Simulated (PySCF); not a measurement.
# CBrClF2 (SMILES FC(F)(Cl)Br) at wB97X-V/def2-SVP (nlc grid 1)

What is the vertical singlet–triplet gap of CBrClF2 at wB97X-V/def2-SVP (nlc grid 1)? The job is set up through a Python script.

The results are computed with PySCF 2.14.0.

## (1) The system as given

CBrClF2: 5 atoms, total charge 0, spin state singlet. As SMILES, `FC(F)(Cl)Br`. The shape is that of a PBE0-D4/def2-TZVP optimisation.

Bond lengths: F1–C2 1.325 Å, C2–F3 1.325 Å, C2–Cl4 1.755 Å, C2–Br5 1.936 Å. Angles: F1–C2–F3 108.1°, F1–C2–Cl4 109.5°, F1–C2–Br5 109.1°, F3–C2–Cl4 109.5°, F3–C2–Br5 109.1°, Cl4–C2–Br5 111.6°.

## (2) A single-point energy at wB97X-V/def2-SVP (nlc grid 1)

Input file job.py:

```python
from pyscf import gto, dft

mol = gto.M(
    atom='''
F       -1.109500       0.024800       0.813100
C       -0.019800      -0.087100       0.067100
F        0.823600      -0.897500       0.690400
Cl      -0.444800      -0.770600      -1.492300
Br       0.800400       1.656800      -0.119700
''',
    max_memory=1860,
    verbose=3,
    charge=0,
    spin=0,
    basis='def2-svp',
)

mf = dft.RKS(mol)
mf.xc = 'wb97x-v'
mf.nlcgrids.level = 1
mf.grids.level = 4
mf.conv_tol = 1e-10
mf.kernel()
if not mf.converged:
    mf = mf.newton().run(mf.mo_coeff, mf.mo_occ)

energy = mf.e_tot
print(f'total energy: {energy:.8f} hartree')
```

Started as:

```bash
OMP_NUM_THREADS=1 python job.py
```

Log:

```text
converged SCF energy = -3271.11205510475
total energy: -3271.11205510 hartree
```

It took 63 s on 1 thread of Arm Neoverse V1, shared host; peak memory 0.48 GiB.

## (3) The triplet

Input file mol.xyz:

```xyz
5

F     -1.109500     0.024800     0.813100
C     -0.019800    -0.087100     0.067100
F      0.823600    -0.897500     0.690400
Cl    -0.444800    -0.770600    -1.492300
Br     0.800400     1.656800    -0.119700
```

Input file calc.py:

```python
from pyscf import gto, dft

mol = gto.M(
    atom='mol.xyz',
    charge=0,
    basis='def2-svp',
    verbose=4,
    max_memory=1860,
    spin=2,
)

mf = dft.UKS(mol)
mf.xc = 'wb97x-v'
mf.nlcgrids.level = 1
mf.grids.level = 4
mf.conv_tol = 1e-10
mf.kernel()
if not mf.converged:
    mf = mf.newton().run(mf.mo_coeff, mf.mo_occ)

energy = mf.e_tot
print('E(%s) = %.9f' % ('WB97X-V', energy))
```

Started as:

```bash
OMP_NUM_THREADS=1 python calc.py
```

Log:

```text
PySCF version 2.14.0

[... 65 lines left out ...]
WARN: HOMO 0.012730150272803 >= LUMO -0.37179888977459
[... 78 lines left out ...]
converged SCF energy = -3270.90178685847  <S^2> = 2.0050258  2S+1 = 3.0033487
E(WB97X-V) = -3270.901786858
```

It took 2 min on 1 thread of Arm Neoverse V1, shared host; peak memory 0.49 GiB.

## (4) Outcome

At wB97X-V/def2-SVP (nlc grid 1):

| quantity | value |
| --- | --- |
| singlet: total energy | -3271.11206 Eh |
| singlet: dipole moment | 0.40 D |
| singlet: HOMO energy | -11.17 eV |
| singlet: LUMO energy | 1.37 eV |
| singlet: HOMO–LUMO gap | 12.53 eV |
| triplet: total energy | -3270.90179 Eh |
| triplet: dipole moment | 1.52 D |
| triplet: HOMO energy (highest over α and β) | -5.67 eV |
| triplet: LUMO energy (lowest over α and β) | -4.56 eV |
| triplet: ⟨S²⟩ | 2.005 |
| vertical energy of the triplet above the singlet | 5.722 eV |

**Reading.** At this shape the triplet lies 5.72 eV (552 kJ/mol) above the singlet. Mulliken charges (triplet) run from -0.17 on F1 to +0.28 on C2.
